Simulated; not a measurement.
# La2S3: from a guess to a relaxed structure

The task: take a trial cell of La2S3 to zero force and stress.

Computed with an electronic-structure code (DFT PBE, scalar-relativistic, plane waves, PAW, unless a step's input says otherwise).

## Step 1: Starting point

Symmetry: P6_3/mmc, No. 194, hexagonal system. Conventional cell: a = 4.528 Å, b = 4.528 Å, c = 13.541 Å, α = 90.00°, β = 90.00°, γ = 120.00°. La (site symmetry 3m) has 7 S at 2.80 to 2.99 Å and 1 La at 2.90 Å as nearest neighbours. S (site symmetry -6m2) has 6 La at 2.99 Å as nearest neighbours. S (site symmetry 3m) is surrounded by 4 La at 2.80 to 2.88 Å.

As a file:

```cif
data_structure
_symmetry_space_group_name_H-M 'P6_3/mmc'
_symmetry_Int_Tables_number 194
_cell_length_a 4.5283
_cell_length_b 4.5283
_cell_length_c 13.5409
_cell_angle_alpha 90.000
_cell_angle_beta 90.000
_cell_angle_gamma 120.000
_cell_volume 240.46
loop_
_atom_site_label
_atom_site_type_symbol
_atom_site_symmetry_multiplicity
_atom_site_Wyckoff_symbol
_atom_site_fract_x
_atom_site_fract_y
_atom_site_fract_z
_atom_site_occupancy
La1 La 4 f 0.33333 0.66667 0.14300 1
S1 S 2 b 0.00000 0.00000 0.25000 1
S2 S 4 f 0.33333 0.66667 0.93000 1
```

A structure generator made this guess: species swapped into a database cell of Sn3Pt2 (P6_3/mmc, No. 194), with S on the Sn sites and La on the Pt sites. The dimensions are guesses.

## Step 2: The guess as it stands, on a coarse mesh

Input file input.yaml:

```yaml
crystal:
  lattice:
    - [4.52827349, 0.0, 0.0]
    - [-2.26413675, 3.92159988, 0.0]
    - [0.0, 0.0, 13.54093766]
  atoms:
    - { symbol: La, position: [0.33333333, 0.66666667, 0.14300001] }
    - { symbol: La, position: [0.66666667, 0.33333333, 0.64300001] }
    - { symbol: La, position: [0.33333333, 0.66666667, 0.35699999] }
    - { symbol: La, position: [0.66666667, 0.33333333, 0.85699999] }
    - { symbol: S, position: [0.0, 0.0, 0.25] }
    - { symbol: S, position: [0.0, 0.0, 0.75] }
    - { symbol: S, position: [0.33333333, 0.66666667, 0.93000001] }
    - { symbol: S, position: [0.66666667, 0.33333333, 0.43000001] }
    - { symbol: S, position: [0.33333333, 0.66666667, 0.56999999] }
    - { symbol: S, position: [0.66666667, 0.33333333, 0.06999999] }
basis:
  ecutwfc: 420
kpoints:
  mp_grid: { grid: [6, 6, 2] }
hamiltonian:
  xc: pbe
scf:
  occupations: { method: gaussian, width: 0.1 }
  lower_state_search: "off"
output:
  forces: true
  stress: true
  eigenvalues: true
```

On the command line:

```console
$ dft run input.yaml --threads 1 --pin off --max-ram 2560MiB --backend cpu --events-out ev --progress --plain --runs-dir out
```

What it wrote, cut to the lines that bear on the results:

```text
[...]
SCF converged after 7 iterations
Free energy (F): -30430.614332 eV
[...]
E sigma→0 (E₀):  -30430.614332 eV
Fermi energy:    9.689968 eV
[...]
--- Forces (eV/Å), atoms counted from 1 ---
  atom   1  La    -0.00000000     0.00000000    -3.89190452
  atom   2  La    -0.00000000    -0.00000000    -3.89190452
  atom   3  La     0.00000000     0.00000000     3.89190452
  atom   4  La    -0.00000000    -0.00000000     3.89190452
  atom   5  S      0.00000000     0.00000000     0.00000000
  atom   6  S     -0.00000000    -0.00000000     0.00000000
  atom   7  S     -0.00000000    -0.00000000    -0.22403310
  atom   8  S      0.00000000     0.00000000    -0.22403310
[...]
--- Stress (GPa, compression-positive) ---
        3.794372      -0.000000       0.000000
       -0.000000       3.794372       0.000000
        0.000000       0.000000      14.784748
  P = ⅓ Tr σ = 7.4578 GPa (74.578 kbar)
--- Band table (eV; the first three rows and the last of 14) ---
[...]
```

It took 8.5 s on 1 thread of Arm Neoverse V2, shared host; peak memory 0.5 GiB.

The probe gives pressure 7.5 GPa, largest force 3.89 eV/Å, gap on this mesh 1.39 eV. A cheap, loose relaxation comes first.

## Step 3: Coarse relaxation

input.yaml, as its differences from that of step 2:

```diff
@@ -29 +29,6 @@
   eigenvalues: true
+relax:
+  adjacent_minimum: "off"
+  f_tol: 0.04
+  max_steps: 70
+  cell: { stress_tol: 0.4 }
```

On the command line:

```console
$ dft run input.yaml --threads 1 --pin off --max-ram 2560MiB --backend cpu --events-out ev --progress --plain --runs-dir out
```

What it wrote:

```text
Warning: RAYON_NUM_THREADS=1 ignored (pool sized by the plan → 1); use --threads N
Engine: dft, aarch64-unknown-linux-gnu
Pseudopotentials: kind: paw
Pseudopotential: La, paw, valence charge 11, recommended cutoff 420 eV (normal), La.paw
Pseudopotential: S, paw, valence charge 6, recommended cutoff 420 eV (normal), S.paw
Functional definition: PBE
  parameter kappa = 0.804
  parameter beta = 0.06672455060314922
  exchange = pbe_x(kappa = kappa, mu = beta*pi^2/3)
  correlation = pbe_c(beta = beta)
Crystal: 10 atoms, lattice volume = 240.461 Å³
Basis set: ecut = 420 eV, 4659 PW (Γ), exchange–correlation on 64×64×192 points (8 copies of the dense FFT grid, shifted against one another)
Bands: 50, of which v1, the nominal top of the filled ones, is band 40 counted from 1 (39 counted from 0)
Symmetry: 24 space group operations
Space group: P63/mmc (ITA 194), of the structure as read, at distance tolerance 6.2e-5 Å
k-points: 14 of 72
Non-local potential: La, projectors of the file, l = 0: 3, l = 1: 2, l = 2: 2, l = 3: 3
Non-local potential: S, projectors of the file, l = 0: 2, l = 1: 2, l = 2: 2
PAW form: soft (Blöchl's): semilocal exchange-correlation on the pseudo side does not see the compensation charge
PAW one-centre angular grid: La, 590 points (default); XC on 64 Gauss nodes
PAW one-centre angular grid: S, 110 points (default); XC on 64 Gauss nodes
Initial density: superposition of atomic densities (neutral atoms: chi_scale 0, normalization atom), corrected by the library's trained network
Initial wavefunctions: pseudopotential atomic-orbital guess
Functional: x = pbe(κ = 0.804, μ = 0.2195149727645171), c = pbe(β = 0.06672455060314922)
SCF iter   1: F=—  HF=-30430.608668 eV  |F-HF|=—  |Δ(HF+E_count)|=         —  Δρ=4.26e-3  dr2=3.14e-2  ethr=1.77e-3  ⟨swp⟩=7.4  Hψ=3329  notcnv=0
preconditioner: auto → Resta (q_TF=auto, 2.271 Å⁻¹)  ε∞=4.7  [insulator: Δε(μ)=1.441 eV  Ē_g=10.513 eV  σ=0.100 eV  W_gap=1.00  n_scr=50 (ndim 8)  ℏωp=20.3 eV  f_vac=0.020  D(μ)=0.00/eV (n_scr^D=0)  ε∞_Penn≈4.7]
SCF iter   2: F=—  HF=-30430.608104 eV  |F-HF|=—  |Δ(HF+E_count)|=   5.64e-4  Δρ=2.32e-3  dr2=7.72e-3  ethr=3.93e-5  ⟨swp⟩=2.1  Hψ=1370  notcnv=0  defer=21
SCF iter   3: F=—  HF=-30430.613186 eV  |F-HF|=—  |Δ(HF+E_count)|=   5.08e-3  Δρ=5.21e-4  dr2=1.01e-3  ethr=9.65e-6  ⟨swp⟩=2.1  Hψ=987  notcnv=0  defer=21
SCF iter   4: F=—  HF=-30430.613890 eV  |F-HF|=—  |Δ(HF+E_count)|=   7.04e-4  Δρ=1.74e-4  dr2=1.21e-4  ethr=1.27e-6  ⟨swp⟩=2.1  Hψ=934  notcnv=0  defer=21
SCF iter   5: F=—  HF=-30430.614118 eV  |F-HF|=—  |Δ(HF+E_count)|=   2.29e-4  Δρ=5.67e-5  dr2=1.31e-5  ethr=1.51e-7  ⟨swp⟩=2.0  Hψ=930  notcnv=0  defer=21
SCF iter   6: F=—  HF=-30430.614331 eV  |F-HF|=—  |Δ(HF+E_count)|=   2.12e-4  Δρ=1.75e-5  dr2=1.15e-6  ethr=1.64e-8  ⟨swp⟩=2.0  Hψ=1146  notcnv=0  defer=21
SCF iter   7: F=-30430.614332 eV  HF=-30430.614332 eV  |F-HF|=6.46e-8  |Δ(HF+E_count)|=   7.64e-7  Δρ=4.90e-6  dr2=9.12e-8  ethr=1.25e-10  ⟨swp⟩=14.1  Hψ=3992  notcnv=0
SCF 1 converged in 7 iterations: F = -30430.614332 eV  dr2 = 9.12e-8
relax step   1: F+E_penalty+E_count = -30430.61433158 eV  Δ(F+E_penalty+E_count) = +0.000e0 eV  max|allowed force component| = 3.892e0 eV/Å  Δτ_max = 0.0000 Å  P = +7.458 GPa  Ω = 240.461 Å³  (7 SCF iters, dr2 threshold 1.00e-7 eV, accepted)
Crystal: 10 atoms, lattice volume = 251.880 Å³
Basis set: ecut = 420 eV, 4937 PW (Γ), exchange–correlation on 64×64×192 points (8 copies of the dense FFT grid, shifted against one another)
Initial density: handed on by an earlier stage of this run
Initial wavefunctions: those handed on with the density
iter 1 solved again at ethr=2.39e-3 eV; its pass at ethr=3.10e-3 eV (dr2=1.91e0 eV) is discarded
SCF iter   1: F=—  HF=-30433.378050 eV  |F-HF|=—  |Δ(HF+E_count)|=         —  Δρ=1.57e-2  dr2=1.94e0  ethr=2.39e-3  ⟨swp⟩=1.0  Hψ=4428  notcnv=0
preconditioner: auto → Resta (q_TF=auto, 2.254 Å⁻¹)  ε∞=4.3  [insulator: Δε(μ)=2.247 eV  Ē_g=10.882 eV  σ=0.100 eV  W_gap=1.00  n_scr=52 (ndim 8)  ℏωp=19.9 eV  f_vac=0.016  D(μ)=0.00/eV (n_scr^D=0)  ε∞_Penn≈4.3]
SCF iter   2: F=—  HF=-30432.968396 eV  |F-HF|=—  |Δ(HF+E_count)|=   4.10e-1  Δρ=7.06e-3  dr2=2.81e-1  ethr=2.39e-3  ⟨swp⟩=5.7  Hψ=1368  notcnv=0  defer=1
SCF iter   3: F=—  HF=-30432.907734 eV  |F-HF|=—  |Δ(HF+E_count)|=   6.07e-2  Δρ=2.12e-3  dr2=1.40e-2  ethr=3.52e-4  ⟨swp⟩=3.5  Hψ=1498  notcnv=0  defer=53
SCF iter   4: F=—  HF=-30432.906981 eV  |F-HF|=—  |Δ(HF+E_count)|=   7.53e-4  Δρ=4.48e-4  dr2=6.64e-4  ethr=1.75e-5  ⟨swp⟩=2.2  Hψ=1114  notcnv=0  defer=53
SCF iter   5: F=—  HF=-30432.907515 eV  |F-HF|=—  |Δ(HF+E_count)|=   5.34e-4  Δρ=1.41e-4  dr2=6.86e-5  ethr=8.30e-7  ⟨swp⟩=2.0  Hψ=1244  notcnv=0  defer=54
SCF iter   6: F=—  HF=-30432.907576 eV  |F-HF|=—  |Δ(HF+E_count)|=   6.13e-5  Δρ=4.64e-5  dr2=1.04e-5  ethr=8.57e-8  ⟨swp⟩=2.0  Hψ=1144  notcnv=0  defer=54
SCF iter   7: F=—  HF=-30432.907579 eV  |F-HF|=—  |Δ(HF+E_count)|=   3.01e-6  Δρ=1.42e-5  dr2=1.07e-6  ethr=1.30e-8  ⟨swp⟩=2.0  Hψ=992  notcnv=0  defer=54
SCF iter   8: F=-30432.907580 eV  HF=-30432.907580 eV  |F-HF|=2.72e-8  |Δ(HF+E_count)|=   8.84e-7  Δρ=4.78e-6  dr2=8.93e-8  ethr=1.25e-9  ⟨swp⟩=21.1  Hψ=4781  notcnv=0
the search or the solves at the SCF's close seem to have found levels that the self-consistency loop had missed (the run counts 2). By its estimate they hold under 1e-12 electrons; where the run keeps them, the occupations were computed again with them
SCF 2 converged in 8 iterations: F = -30432.907580 eV  dr2 = 8.93e-8
relax step   2: F+E_penalty+E_count = -30432.90758025 eV  Δ(F+E_penalty+E_count) = -2.293e0 eV  max|allowed force component| = 5.888e-1 eV/Å  Δτ_max = 0.1955 Å  P = +5.453 GPa  Ω = 251.880 Å³  energy of the carried Pulay correction = -3.087e-4 eV  (8 SCF iters, dr2 threshold 1.00e-6 eV, accepted)
Crystal: 10 atoms, lattice volume = 266.935 Å³
Basis set: ecut = 420 eV, 5239 PW (Γ), exchange–correlation on 64×64×192 points (8 copies of the dense FFT grid, shifted against one another)
iter 1 solved again at ethr=2.50e-4 eV; its pass at ethr=3.10e-3 eV (dr2=2.00e-1 eV) is discarded
SCF iter   1: F=—  HF=-30433.499850 eV  |F-HF|=—  |Δ(HF+E_count)|=         —  Δρ=5.90e-3  dr2=2.03e-1  ethr=2.50e-4  ⟨swp⟩=1.2  Hψ=5089  notcnv=0
preconditioner: auto → Resta (q_TF=auto, 2.232 Å⁻¹)  ε∞=4.2  [insulator: Δε(μ)=2.178 eV  Ē_g=10.760 eV  σ=0.100 eV  W_gap=1.00  n_scr=52 (ndim 8)  ℏωp=19.3 eV  f_vac=0.022  D(μ)=0.00/eV (n_scr^D=0)  ε∞_Penn≈4.2]
SCF iter   2: F=—  HF=-30433.464735 eV  |F-HF|=—  |Δ(HF+E_count)|=   3.51e-2  Δρ=3.00e-3  dr2=3.76e-2  ethr=2.50e-4  ⟨swp⟩=4.4  Hψ=1265  notcnv=0
SCF iter   3: F=—  HF=-30433.461616 eV  |F-HF|=—  |Δ(HF+E_count)|=   3.12e-3  Δρ=8.32e-4  dr2=2.65e-3  ethr=4.70e-5  ⟨swp⟩=3.4  Hψ=1450  notcnv=0  defer=4
SCF iter   4: F=—  HF=-30433.462268 eV  |F-HF|=—  |Δ(HF+E_count)|=   6.52e-4  Δρ=2.45e-4  dr2=2.93e-4  ethr=3.32e-6  ⟨swp⟩=2.0  Hψ=954  notcnv=0  defer=5
SCF iter   5: F=—  HF=-30433.462752 eV  |F-HF|=—  |Δ(HF+E_count)|=   4.84e-4  Δρ=8.67e-5  dr2=3.68e-5  ethr=3.66e-7  ⟨swp⟩=2.1  Hψ=977  notcnv=0  defer=5
SCF iter   6: F=—  HF=-30433.462801 eV  |F-HF|=—  |Δ(HF+E_count)|=   4.88e-5  Δρ=2.69e-5  dr2=3.61e-6  ethr=4.60e-8  ⟨swp⟩=2.1  Hψ=1182  notcnv=0  defer=5
SCF iter   7: F=-30433.462804 eV  HF=-30433.462804 eV  |F-HF|=2.71e-7  |Δ(HF+E_count)|=   3.04e-6  Δρ=8.76e-6  dr2=3.03e-7  ethr=1.25e-9  ⟨swp⟩=18.0  Hψ=4752  notcnv=0
SCF 3 converged in 7 iterations: F = -30433.462804 eV  dr2 = 3.03e-7
relax step   3: F+E_penalty+E_count = -30433.46280443 eV  Δ(F+E_penalty+E_count) = -5.552e-1 eV  max|allowed force component| = 2.968e-1 eV/Å  Δτ_max = 0.0772 Å  P = +2.436 GPa  Ω = 266.935 Å³  energy of the carried Pulay correction = -6.946e-4 eV  (7 SCF iters, dr2 threshold 1.00e-6 eV, accepted)
[... 12 lines left out ...]
relax step   4: F+E_penalty+E_count = -30433.57818086 eV  Δ(F+E_penalty+E_count) = -1.154e-1 eV  max|allowed force component| = 1.766e-1 eV/Å  Δτ_max = 0.0106 Å  P = +0.534 GPa  Ω = 274.996 Å³  energy of the carried Pulay correction = -8.919e-4 eV  (6 SCF iters, dr2 threshold 1.00e-6 eV, accepted)
[... 10 lines left out ...]
relax step   5: F+E_penalty+E_count = -30433.60019291 eV  Δ(F+E_penalty+E_count) = -2.201e-2 eV  max|allowed force component| = 1.078e-1 eV/Å  Δτ_max = 0.0139 Å  P = +0.464 GPa  Ω = 275.558 Å³  energy of the carried Pulay correction = -9.055e-4 eV  (6 SCF iters, dr2 threshold 1.00e-6 eV, accepted)
[... 12 lines left out ...]
relax step   6: F+E_penalty+E_count = -30433.60240655 eV  Δ(F+E_penalty+E_count) = -2.214e-3 eV  max|allowed force component| = 9.509e-2 eV/Å  Δτ_max = 0.0147 Å  P = -0.035 GPa  Ω = 276.695 Å³  energy of the carried Pulay correction = -9.328e-4 eV  (6 SCF iters, dr2 threshold 8.50e-7 eV, accepted)
[... 10 lines left out ...]
relax step   7: F+E_penalty+E_count = -30433.60456732 eV  Δ(F+E_penalty+E_count) = -2.161e-3 eV  max|allowed force component| = 1.750e-3 eV/Å  Δτ_max = 0.0085 Å  P = +0.017 GPa  Ω = 276.973 Å³  energy of the carried Pulay correction = -9.394e-4 eV  (5 SCF iters, dr2 threshold 5.65e-7 eV, accepted)
Basis set: ecut = 420 eV, 5457 PW (Γ), exchange–correlation on 64×64×216 points (8 copies of the dense FFT grid, shifted against one another)
Initial wavefunctions: pseudopotential atomic-orbital guess (no wavefunctions were taken with the density)
iter 1 solved again at ethr=2.43e-7 eV; its pass at ethr=3.10e-3 eV (dr2=1.95e-4 eV) is discarded
SCF iter   1: F=—  HF=-30433.612608 eV  |F-HF|=—  |Δ(HF+E_count)|=         —  Δρ=1.87e-4  dr2=1.56e-5  ethr=2.43e-7  ⟨swp⟩=8.8  Hψ=5697  notcnv=0
preconditioner: auto → Resta (q_TF=auto, 2.218 Å⁻¹)  ε∞=4.2  [insulator: Δε(μ)=2.150 eV  Ē_g=10.600 eV  σ=0.100 eV  W_gap=1.00  n_scr=52 (ndim 8)  ℏωp=18.9 eV  f_vac=0.017  D(μ)=0.00/eV (n_scr^D=0)  ε∞_Penn≈4.2]
SCF iter   2: F=—  HF=-30433.612574 eV  |F-HF|=—  |Δ(HF+E_count)|=   3.46e-5  Δρ=9.77e-5  dr2=4.24e-6  ethr=1.95e-8  ⟨swp⟩=2.1  Hψ=1211  notcnv=0
SCF iter   3: F=—  HF=-30433.612853 eV  |F-HF|=—  |Δ(HF+E_count)|=   2.79e-4  Δρ=6.00e-6  dr2=1.11e-7  ethr=5.30e-9  ⟨swp⟩=2.0  Hψ=1256  notcnv=0
SCF iter   4: F=—  HF=-30433.612853 eV  |F-HF|=—  |Δ(HF+E_count)|=   1.50e-8  Δρ=1.98e-6  dr2=1.36e-8  ethr=1.39e-10  ⟨swp⟩=2.8  Hψ=1242  notcnv=0
SCF iter   5: F=-30433.612853 eV  HF=-30433.612853 eV  |F-HF|=1.72e-9  |Δ(HF+E_count)|=   1.48e-8  Δρ=4.65e-7  dr2=1.64e-9  ethr=8.00e-12  ⟨swp⟩=8.6  Hψ=3040  notcnv=0
SCF 8 converged in 5 iterations: F = -30433.612853 eV  dr2 = 1.64e-9
relax step   8: F+E_penalty+E_count = -30433.61285330 eV  Δ(F+E_penalty+E_count) = -8.286e-3 eV  max|allowed force component| = 2.215e-3 eV/Å  Δτ_max = 0.0000 Å  P = +0.077 GPa  Ω = 276.973 Å³  stress off target by 1.61e-1 GPa  SCF on the basis re-selected at this cell (its energy is not comparable with the rows above)  (5 SCF iters)
basis re-selected at this cell: Δ(F+E_penalty+E_count) = -8.286e-3 eV, ΔP = +0.060 GPa vs the last step (what re-selecting the basis moved, of the pressure what is left beyond the Pulay correction that the steps carried, after the strain that the cell walked since its last selection, with what the two solves' SCF thresholds leave and, on support functions, any second-order correction that the steps lacked; it is no measure of the basis error at this ecutwfc). The dense FFT grid was sized anew with the basis: this SCF ran on 32×32×108 points, the steps before it on 32×32×96, so part of this shift can come from that change (see relax.cell in the input reference). This SCF's stress stands 1.61e-1 GPa from its target on what of the cell is left free (relax.cell.stress_tol is 4.00e-1 GPa) and its largest allowed force component is 2.21e-3 eV/Å (relax.f_tol is 4.00e-2 eV/Å): within both
SCF converged after 5 iterations
Free energy (F): -30433.612853 eV
Harris-Foulkes:  -30433.612853 eV  (|F-HF|=1.72e-9)
Internal energy: -30433.612853 eV  (E = F + TS)
E sigma→0 (E₀):  -30433.612853 eV
Fermi energy:    8.282896 eV
--- Per-component energies (eV) ---
  E_band       = -238.043317
  E_kinetic    = 1408.296815
  E_local      = -2287.545007  (includes V_loc(G=0)·N_el)
  E_nonlocal   = 556.326778
  E_hartree    = 745.551754
  E_xc         = -1142.517663
  E_vxc        = -1117.810539  (∫ρ·V_xc dr)
  E_paw        = -25271.066047  (= ΣΔE_a)
  E_vpaw       = -288.414845  (= ΣTr[D̂ρ^β])
  E_aug_tail   = 0.000009  (compensation charges beyond the density's cutoff)
  E_ewald      = -4442.659492
  E_smearing   = -0.000000  (= −TS)
  E_closure    = -0.000000  (closes the sum)
  Σ components = -30433.612853   (vs F -30433.612853, Δ=0.00e0)
--- Forces (eV/Å), atoms counted from 1 ---
  atom   1  La     0.00000000     0.00000000    -0.00221478
  atom   2  La    -0.00000000    -0.00000000    -0.00221478
  atom   3  La     0.00000000     0.00000000     0.00221478
  atom   4  La    -0.00000000    -0.00000000     0.00221478
  atom   5  S      0.00000000     0.00000000     0.00000000
  atom   6  S      0.00000000    -0.00000000     0.00000000
  atom   7  S     -0.00000000    -0.00000000     0.00181929
  atom   8  S      0.00000000     0.00000000     0.00181929
  atom   9  S     -0.00000000    -0.00000000    -0.00181929
  atom  10  S      0.00000000     0.00000000    -0.00181929
  max |Σ_I F_I| component: 2.78e-17 eV/Å
--- Stress (GPa, compression-positive) ---
        0.034408       0.000000       0.000000
        0.000000       0.034408       0.000000
        0.000000       0.000000       0.161329
  P = ⅓ Tr σ = 0.0767 GPa (0.767 kbar)
--- Band table (eV; the first three rows and the last of 14) ---
  k-point 0: bands = ["-24.4416", "-24.4293", "-24.4162", "-24.4038", "-8.7138", "-8.4119", "-8.3756", "-8.1326", "-8.1326", "-8.1017", "-8.1017", "-8.0976", "-8.0976", "-8.0663", "-8.0663", "-8.0167", "-4.3040", "-3.9746", "-3.9116", "-3.7453", "-3.2562", "-3.1313", "4.2722", "4.3680", "4.4236", "4.4236", "4.6854", "4.6854", "4.9232", "4.9232", "5.1712", "5.2844", "5.2844", "6.1107", "6.2913", "6.5178", "6.5178", "6.5916", "6.5916", "7.2106", "9.4325", "9.6684", "9.8055", "9.8055", "10.0003", "10.0003", "10.0335", "10.0913", "10.0913", "10.1341"]
  k-point 1: bands = ["-24.4368", "-24.4368", "-24.4086", "-24.4086", "-8.6249", "-8.6249", "-8.1346", "-8.1346", "-8.1231", "-8.1231", "-8.1231", "-8.1231", "-8.0761", "-8.0761", "-8.0761", "-8.0761", "-4.1836", "-4.1836", "-3.7875", "-3.7875", "-3.1898", "-3.1898", "4.3003", "4.3003", "4.5172", "4.5172", "4.5172", "4.5172", "5.1380", "5.1380", "5.1380", "5.1380", "5.5235", "5.5235", "6.5586", "6.5586", "6.5586", "6.5586", "6.8713", "6.8713", "9.5755", "9.5755", "9.8628", "9.8628", "9.8628", "9.8628", "10.0529", "10.0529", "10.1851", "10.1851"]
  k-point 2: bands = ["-24.4367", "-24.4259", "-24.4115", "-24.4006", "-8.6899", "-8.4429", "-8.3745", "-8.2653", "-8.2278", "-8.2224", "-8.1522", "-8.1188", "-8.1175", "-8.1162", "-8.0810", "-8.0175", "-4.0709", "-3.8380", "-3.7062", "-3.6220", "-3.3429", "-3.2243", "4.2980", "4.3994", "4.4502", "4.5352", "4.6332", "4.7565", "4.9334", "5.1470", "5.1472", "5.4683", "5.5320", "5.8160", "6.1450", "6.2879", "6.4995", "6.5588", "6.8672", "6.8864", "9.4879", "9.6025", "9.8587", "9.9482", "10.0318", "10.0441", "10.1007", "10.1145", "10.1913", "10.2000"]
  k-point 13: bands = ["-24.4168", "-24.4168", "-24.3921", "-24.3921", "-8.6231", "-8.6231", "-8.6182", "-8.6182", "-8.3387", "-8.3387", "-8.3186", "-8.3186", "-8.2395", "-8.2395", "-8.0702", "-8.0702", "-3.3653", "-3.3653", "-3.3562", "-3.3562", "-3.3529", "-3.3529", "4.5874", "4.5874", "4.5977", "4.5977", "4.6771", "4.6771", "5.4878", "5.4878", "5.7151", "5.7151", "5.8608", "5.8608", "6.1925", "6.1925", "6.2012", "6.2012", "6.6038", "6.6038", "9.5542", "9.5542", "9.9046", "9.9046", "10.0659", "10.0659", "10.1943", "10.1943", "10.2345", "10.2345"]
--- Relaxed structure (7 steps of the walk, 7 accepted, 1 SCFs on fresh bases) ---
  F+E_penalty+E_count = -30433.61285330 eV   max|allowed force component| = 2.215e-3 eV/Å   (the final SCF, on the basis selected at the relaxed cell)
  cell:  # Å, volume = 276.9731 Å³
    - [4.576192778440968, 2.9172997058656367e-9, 0.0]
    - [-2.28809639174694, 3.9630991972861223, 0.0]
    - [0.0, 0.0, 15.272087815555599]
  atoms:
    - { symbol: La, position: [0.33333333333333326, 0.6666666666666666, 0.124225523449571] }
    - { symbol: La, position: [0.6666666666666666, 0.3333333333333333, 0.6242255234495708] }
    - { symbol: La, position: [0.33333333333333326, 0.6666666666666666, 0.37577447655042906] }
    - { symbol: La, position: [0.6666666666666666, 0.3333333333333333, 0.8757744765504291] }
    - { symbol: S, position: [1.1696858149669356e-33, 2.0143622243156147e-33, 0.25] }
    - { symbol: S, position: [-1.2717934965179008e-33, -1.7344305375235036e-33, 0.7500000000000001] }
    - { symbol: S, position: [0.33333333333333326, 0.6666666666666666, 0.9318727039203454] }
    - { symbol: S, position: [0.6666666666666666, 0.3333333333333333, 0.4318727039203455] }
    - { symbol: S, position: [0.33333333333333326, 0.6666666666666666, 0.5681272960796544] }
    - { symbol: S, position: [0.6666666666666666, 0.3333333333333333, 0.06812729607965444] }
```

Run time: 92 s. Hardware: 1 thread of Arm Neoverse V2, shared host; peak memory 0.55 GiB.

Step by step:

| step | E - E(step 1) (eV/cell) | largest force component (eV/Å) | pressure (GPa) | volume (Å³) |
| --- | --- | --- | --- | --- |
| 1 | 0.0000 | 3.8919 | 7.46 | 240.46 |
| 2 | -2.2932 | 0.5888 | 5.45 | 251.88 |
| 3 | -2.8485 | 0.2968 | 2.44 | 266.93 |
| 4 | -2.9638 | 0.1766 | 0.53 | 275.00 |
| 5 | -2.9859 | 0.1078 | 0.46 | 275.56 |
| 6 | -2.9881 | 0.0951 | -0.04 | 276.69 |
| 7 | -2.9902 | 0.0018 | 0.02 | 276.97 |
| 8 | -2.9985 | 0.0022 | 0.08 | 276.97 |

Step 1 is the start. Step 8 repeats the geometry before it on a plane-wave basis chosen anew for that cell, so its energy need not be comparable with the rows above.

|  | before | after | change |
| --- | --- | --- | --- |
| a (Å) | 4.528 | 4.576 | +1.1 % |
| b (Å) | 4.528 | 4.576 | +1.1 % |
| c (Å) | 13.541 | 15.272 | +12.8 % |
| volume (Å³/atom) | 24.05 | 27.70 | +15.2 % |
| shortest distance (Å) | 2.795 | 2.778 | -0.6 % |
| space group (0.01 Å) | P6_3/mmc | P6_3/mmc | same |


The run keeps the 24 symmetry operations of the start, so it could not have lowered the symmetry.

(Continued in part 2 of 2.)
